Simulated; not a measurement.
**SiS (SMILES [Si-]#[S+]) at PBE0/STO-3G**

What is the electronic atomisation energy of SiS at PBE0/STO-3G? 

The results are computed with an electronic-structure code.

48 further runs of the same task are left out: 13 that didn't finish, 35 set aside as unsound or not needed.

**1. The structure to begin with**

SiS has 2 atoms, charge 0, and is taken as a singlet. SMILES: `[Si-]#[S+]`. Geometry: the measured bond length.

Bond lengths: Si1–S2 1.929 Å.

**2. The energy at PBE0/STO-3G**

Input file input.yaml:

```yaml
crystal:
  periodic: [false, false, false]
  atoms:
    - {symbol: Si, position_ang: [0.000000, 0.000000, 0.000000]}
    - {symbol: S, position_ang: [0.000000, 0.000000, 1.929321]}
basis:
  gaussian:
    orbitals: STO-3G
magnetization:
  spin_polarized: false
hamiltonian:
  xc: pbe0
accuracy: high
```

Command:

```sh
$ dft run input.yaml --threads 1 --pin off --max-ram 2610MiB --events-out events.jsonl --progress --plain --runs-dir runs
```

Standard output:

```text
Warning: RAYON_NUM_THREADS=1 ignored (pool sized by the plan → 1); use --threads N
Functional definition: PBE0
  name "PBE0"
  parameter a = 0.25
  parameter kappa = 0.804
  parameter beta = 0.06672455060314922
  exchange = (1 - a)*pbe_x(kappa = kappa, mu = beta*pi^2/3) + a*exact_x
  correlation = pbe_c(beta = beta)
299 factors; integrals over basis functions are off by at most 1.2e-8 eV
mean field evaluation 1: about -18491.4850 eV, gradient 2.3e1 eV
mean field evaluation 2: about -18461.8806 eV, gradient 9.2e1 eV
mean field evaluation 4: about -18494.0364 eV, gradient 9.9e-1 eV
mean field evaluation 8: about -18494.0262 eV, gradient 1.3e-1 eV
mean field evaluation 16: about -18494.0262 eV, gradient 1.4e-8 eV
mean field -18494.02623817 eV, -679.6429285514 hartree, gradient 1.4e-8 eV, S^2 0.000000; 0 other end points of the search recorded, 0 dependent functions left out
reference -18494.02623922 eV, -679.6429285902 hartree; 15, 15 occupied and 3, 3 virtual orbitals, 299 factors
Total energy: -18494.02623922 eV, -679.6429285902 hartree
```

Wall time 1 s (1 thread of Arm Neoverse N1, shared host).

**3. The S atom**

Input file in.yaml:

```yaml
crystal:
  periodic: [false, false, false]
  atoms:
    - {symbol: S, position_ang: [0.000000, 0.000000, 0.000000]}
basis:
  gaussian:
    orbitals: STO-3G
accuracy: high
magnetization:
  spin_polarized: true
  initial_magnetization: 2
hamiltonian:
  xc: pbe0
```

Run the same way, it converges to -393.54590 Eh (log not shown).

**4. The Si atom, same level**

Input file input.yaml:

```yaml
crystal:
  periodic: [false, false, false]
  atoms:
    - {symbol: Si, position_ang: [0.000000, 0.000000, 0.000000]}
basis:
  gaussian: {orbitals: STO-3G}
magnetization: {spin_polarized: true, initial_magnetization: 2}
hamiltonian: {xc: pbe0}
accuracy: high
```

Run the same way, it converges to -285.82313 Eh (log not shown).

**5. Results**

Level: PBE0/STO-3G.

| quantity | value |
| --- | --- |
| molecule: total energy | -679.64293 Eh |
| S atom: total energy | -393.54590 Eh |
| S atom: ⟨S²⟩ | 2.000 |
| Si atom: total energy | -285.82313 Eh |
| Si atom: ⟨S²⟩ | 2.000 |
| electronic atomisation energy | 7.453 eV |

What this shows: Taking the molecule apart into free atoms costs 7.45 eV (172 kcal/mol), before zero-point energy and without spin-orbit coupling. In a minimal basis such a difference can be off by several eV, whatever the method.
